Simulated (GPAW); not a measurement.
MoI:

```
Mo I
1.0
     3.62326    0.00000    0.00000
     0.00000    3.62326    0.00000
     0.00000    0.00000    5.04208
Mo I
1 1
Direct
  0.50000 0.50000 0.50000
  0.00000 0.00000 0.50000
```

The cell was built by a generator and needn't be a form met in nature.

| Item | Value |
| --- | --- |
| Program | GPAW 26.7.0 |
| Task | relaxation of cell and atoms |
| Functional | LDA |
| Potentials or basis | the program's PAW data sets (release 1.2.1) made for this functional |
| Cutoff | 600 eV |
| Basis | pw |
| k mesh | 7 × 7 × 5 |
| Occupations | fermi-dirac, width 0.05 eV |
| Spin | no spin polarisation |

At the start: pressure 7.3 GPa; volume 33.10 Å³/atom.

How do energy, volume and symmetry change on relaxing?

Over 19 steps the energy falls by 764.8 meV/atom and the volume is 22.49 Å³/atom (-32.0 %); space group P4/mmm (No. 123, to 0.05 Å).

The path:
```
step  energy change (eV)  largest force (eV/Å)  pressure (GPa)  volume (Å³)
   1              0.0000                0.0000            7.32        66.19
   2             -0.1580                0.0000            2.86        68.37
   3             -0.2353                0.0000           -1.15        70.39
   4             -0.2532                0.0000           -2.18        70.45
   5             -0.3235                0.0000           -5.04        69.06
   6             -0.4624                0.0000           -8.92        65.39
   7             -0.6073                0.0000          -11.89        61.89
   8             -0.7845                0.0000          -13.65        58.55
   9             -0.8278                0.0000          -13.11        55.39
  10             -0.8403                0.0000          -13.15        55.63
  11             -0.9147                0.0000          -13.34        56.37
  12             -0.9350                0.0000          -12.94        56.76
  13             -0.9530                0.0000          -12.76        56.58
  14             -1.3265                0.0000           -2.74        49.02
  15             -1.4850                0.0000           -2.61        46.96
  16             -1.4473                0.0000            4.01        42.72
  17             -1.5286                0.0000           -0.45        45.10
  18             -1.5292                0.0000            0.11        45.00
  19             -1.5297                0.0000            0.00        44.98
```

Final structure:
```
CELL_PARAMETERS angstrom
3.81446 0.00000 0.00000
0.00000 3.81446 0.00000
0.00000 0.00000 3.09143
ATOMIC_POSITIONS crystal
Mo 0.50000 0.50000 0.50000
I 0.00000 0.00000 0.50000
```

Caveat: the real-space grid changes only in steps as the cell moves; the volume moved by over 15 % at a fixed basis, so the end points are rough; an odd number of electrons without spin polarisation forces a metal; a magnetic or distorted state may lie lower.

Cost: the LDA cell relaxation behind this (2 atoms in its input) took 3.2 min of wall time on one thread of Intel Xeon 6975P-C (Granite Rapids). The host was shared with other jobs.
